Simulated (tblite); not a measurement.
# CH3ClFOSi (SMILES CO[Si](F)Cl): GFN2-xTB

Aim: the vertical ionisation energy of CH3ClFOSi at GFN2-xTB, from 2 runs. 

The results are computed with tblite 0.8.0.

39 further runs of the same task are left out: 39 set aside as unsound or not needed.

## (1) The molecule

CH3ClFOSi has 8 atoms, charge 0, and is taken as a doublet. As SMILES, `CO[Si](F)Cl`. The coordinates come from a PBE0-D4/def2-TZVP relaxation. This is one conformer, not always the lowest.

Bond lengths: C1–O2 1.415 Å, O2–Si3 1.621 Å, Si3–F4 1.588 Å, Si3–Cl5 2.059 Å, C1–H6 1.093 Å, C1–H7 1.090 Å, C1–H8 1.093 Å. Angles: C1–O2–Si3 127.1°, O2–Si3–F4 105.6°, O2–Si3–Cl5 110.7°, F4–Si3–Cl5 108.5°, O2–C1–H6 110.9°, O2–C1–H7 107.5°, O2–C1–H8 111.2°, H6–C1–H7 108.9°, H6–C1–H8 109.2°, H7–C1–H8 109.1°.

## (2) Energy and forces at GFN2-xTB

start.xyz

```xyz
8

C     -0.458100    -0.553300     0.973700
O      0.278400    -0.634200    -0.231600
Si     1.040400     0.575500    -0.994800
F      1.414300     0.007600    -2.429900
Cl    -0.216200     2.187700    -1.238400
H      0.207000    -0.409200     1.829100
H     -0.991000    -1.496000     1.096600
H     -1.182600     0.264700     0.939200
```

xtb_job.py

```python
import json
import numpy as np
from ase.io import read
from tblite.ase import TBLite
from ase.units import Debye

molecule = read("start.xyz")
start = molecule.get_positions()

molecule.calc = TBLite(
    method="GFN2-xTB",
    multiplicity=2,
    accuracy=0.1,
    spin_polarization=1.0,
)
print(f"Potential energy: {molecule.get_potential_energy():.6f} eV")
print(f"Dipole: {np.linalg.norm(molecule.get_dipole_moment()) / Debye:.4f} D")
for a, q in zip(molecule, molecule.get_charges()):
    print(f"{a.symbol}{a.index + 1} {q:+.4f}")
print("Forces (eV/angstrom):")
for a, F in zip(molecule, molecule.get_forces()):
    print(f"{a.symbol:<2} {F[0]:11.6f} {F[1]:11.6f} {F[2]:11.6f}")
json.dump(dict(energy=molecule.get_potential_energy(), forces=molecule.get_forces().tolist(), dipole=molecule.get_dipole_moment().tolist(), charges=molecule.get_charges().tolist(),
               symbols=molecule.get_chemical_symbols(), start=start.tolist(), final=molecule.positions.tolist()), open("results.json", "w"))
```

On the command line:

```sh
$ python xtb_job.py
```

The log of the run:

```text
------------------------------------------------------------
  cycle        total energy    energy error   density error
------------------------------------------------------------
      1     -18.60437287058  -1.8694062E+01   2.9094528E-01
      2     -18.81360015278  -2.0922728E-01   1.3483014E-01
      3     -18.81709171573  -3.4915630E-03   6.8050150E-02
      4     -18.82448954717  -7.3978314E-03   1.7442534E-02
      5     -18.82630177283  -1.8122257E-03   9.7585999E-03
      6     -18.82668545874  -3.8368592E-04   3.8314083E-03
      7     -18.82673179461  -4.6335865E-05   1.4318392E-03
      8     -18.82673821767  -6.4230620E-06   7.3798436E-04
      9     -18.82674020796  -1.9902903E-06   5.4844302E-04
     10     -18.82674169889  -1.4909326E-06   2.3662685E-04
     11     -18.82674154586   1.5303148E-07   2.2871507E-04
     12     -18.82674195339  -4.0752550E-07   7.2633007E-05
     13     -18.82674196821  -1.4827521E-08   4.4053360E-05
     14     -18.82674198241  -1.4194395E-08   1.4347542E-05
     15     -18.82674198200   4.0775205E-10   1.4429853E-05
     16     -18.82674198367  -1.6743584E-09   2.5493380E-06
     17     -18.82674198373  -5.4019011E-11   3.2084996E-07
------------------------------------------------------------

 total:                                   0.041 sec
Potential energy: -512.301744 eV
Dipole: 2.6023 D
C1 +0.0291
O2 -0.3118
Si3 +0.5534
F4 -0.2229
Cl5 -0.2172
H6 +0.0512
H7 +0.0687
H8 +0.0496
Forces (eV/angstrom):
C     0.063802   -0.093165   -0.214290
O    -0.127652    0.128082    0.207428
Si   -0.302937    0.724383    0.653015
F    -0.038207   -0.379627   -0.435358
Cl    0.265126   -0.359401    0.008986
H     0.013271    0.018018   -0.113699
H     0.034579   -0.018551   -0.069857
H     0.092018   -0.019738   -0.036225
```

Wall time 1.9 s (1 thread of Intel Xeon at 2.50GHz (Skylake/Cascade Lake), shared host); peak memory 0.086 GiB.

## (3) The singlet cation at the same level

geom.xyz

```xyz
8
start geometry
C     -0.458100    -0.553300     0.973700
O      0.278400    -0.634200    -0.231600
Si     1.040400     0.575500    -0.994800
F      1.414300     0.007600    -2.429900
Cl    -0.216200     2.187700    -1.238400
H      0.207000    -0.409200     1.829100
H     -0.991000    -1.496000     1.096600
H     -1.182600     0.264700     0.939200
```

script.py

```python
import json
import numpy as np
from tblite.interface import Calculator
from tblite.interface import symbols_to_numbers

symbols = list(map(str, np.loadtxt("geom.xyz", skiprows=2, usecols=0, dtype=str, ndmin=1)))
numbers = np.array(symbols_to_numbers(symbols))
positions = np.loadtxt("geom.xyz", skiprows=2, usecols=(1, 2, 3), ndmin=2) / 0.5291772

calculator = Calculator("GFN2-xTB", numbers, positions, charge=1, uhf=0)
calculator.set("accuracy", 0.1)
calculator.add("spin-polarization", 1.0)
res = calculator.singlepoint()

print(f"total energy: {res.get('energy'):.8f} Eh")
eps = np.atleast_2d(res.get("orbital-energies")) * 27.211386
occ = np.atleast_2d(res.get("orbital-occupations"))
filled = occ.sum(axis=0) if eps.shape[0] == 1 else occ[0]
homo = np.nonzero(filled > 0.5)[0].max()
print("  MO   occupation   energy/eV")
for i in range(max(0, homo - 4), min(eps.shape[1], homo + 5)):
    print(f"{i + 1:4d} {filled[i]:10.4f} {eps[0, i]:12.4f}")
mu = res.get("dipole") * 2.541746
print(f"Dipole moment: {np.linalg.norm(mu):.4f} D, components " + " ".join(f"{c:.4f}" for c in mu))
q = res.get("charges")
g = res.get("gradient")
print("atom     charge      dE/dx        dE/dy        dE/dz   (Eh/bohr)")
for i, s in enumerate(symbols):
    print(f"{s:<2}{i + 1:<3} {q[i]:9.4f} {g[i, 0]:12.7f} {g[i, 1]:12.7f} {g[i, 2]:12.7f}")
print(f"gradient norm {np.linalg.norm(g):.6f} Eh/bohr")
out = {k: np.asarray(res.get(k)).tolist() for k in ("energy", "gradient", "charges", "dipole", "orbital-energies", "orbital-occupations")}
out.update(symbols=symbols, positions=(positions * 0.529177210903).tolist())
json.dump(out, open("results.json", "w"))
```

On the command line:

```sh
$ python script.py
```

The log of the run:

```text
------------------------------------------------------------
  cycle        total energy    energy error   density error
------------------------------------------------------------
      1     -17.91782900174  -1.8007519E+01   2.2778026E-01
      2     -18.25128281789  -3.3345382E-01   1.6683296E-01
      3     -18.33838306491  -8.7100247E-02   9.3614488E-02
      4     -18.34258471314  -4.2016482E-03   4.9784604E-02
      5     -18.36961934777  -2.7034635E-02   2.9221042E-02
      6     -18.37210572170  -2.4863739E-03   1.1166431E-02
      7     -18.37277009577  -6.6437407E-04   5.6683807E-03
      8     -18.37288923012  -1.1913434E-04   3.4878791E-03
      9     -18.37296079546  -7.1565342E-05   2.0389249E-03
     10     -18.37297460058  -1.3805117E-05   7.9154322E-04
     11     -18.37297702873  -2.4281521E-06   4.8770455E-04
     12     -18.37297928370  -2.2549686E-06   1.6336263E-04
     13     -18.37297936931  -8.5617984E-08   1.1262790E-04
     14     -18.37297943117  -6.1858941E-08   3.3089331E-05
     15     -18.37297940817   2.2997700E-08   4.3150327E-05
     16     -18.37297943302  -2.4840961E-08   1.0674429E-05
     17     -18.37297943382  -8.0865092E-10   3.2200778E-06
     18     -18.37297943390  -7.1540995E-11   5.5118779E-07
------------------------------------------------------------

 total:                                   0.033 sec
total energy: -18.37297943 Eh
  MO   occupation   energy/eV
  11     1.0000     -19.6692
  12     1.0000     -18.3280
  13     1.0000     -18.2392
  14     1.0000     -17.8882
  15     1.0000     -17.7422
  16     0.0000     -15.4550
  17     0.0000     -11.4952
  18     0.0000     -11.0188
  19     0.0000      -8.9537
Dipole moment: 4.9097 D, components 2.6140 4.0551 -0.9102
atom     charge      dE/dx        dE/dy        dE/dz   (Eh/bohr)
C 1     -0.0268    0.0063314    0.0005680   -0.0106264
O 2     -0.1350   -0.0363415   -0.0309782    0.0095655
Si3      0.7109    0.0763210    0.0101760    0.0293274
F 4     -0.0739   -0.0116601   -0.0035057   -0.0196748
Cl5      0.1423   -0.0341540    0.0175825   -0.0099187
H 6      0.1240    0.0021995    0.0024776   -0.0003871
H 7      0.1532   -0.0013971    0.0020977    0.0015833
H 8      0.1053   -0.0012991    0.0015821    0.0001308
gradient norm 0.106992 Eh/bohr
```

Wall time 0.83 s (1 thread of Intel Xeon at 2.50GHz (Skylake/Cascade Lake), shared host); peak memory 0.067 GiB.

## (4) Results

At GFN2-xTB:

| quantity | value |
| --- | --- |
| doublet CH3ClFOSi: total energy | -18.82674 Eh |
| doublet CH3ClFOSi: dipole moment | 2.60 D |
| doublet CH3ClFOSi: largest force on an atom | 1.021 eV/Å |
| singlet cation: total energy | -18.37298 Eh |
| singlet cation: HOMO energy | -17.74 eV |
| singlet cation: LUMO energy | -15.45 eV |
| singlet cation: HOMO–LUMO gap | 2.29 eV |
| singlet cation: largest force on an atom | 4.237 eV/Å |
| vertical ionisation energy (to the singlet cation) | 12.348 eV |

What this shows: The vertical ionisation energy comes to 12.35 eV (285 kcal/mol). The largest force (doublet CH3ClFOSi) is 1.02 eV/Å: the shape isn't a stationary point for this species at this level. Only the singlet of the ionised species was computed; a triplet could lie lower. No empirical shift is applied, and without it xTB methods put this difference several eV too high. Mulliken charges (singlet cation) run from -0.14 on O2 to +0.71 on Si3.
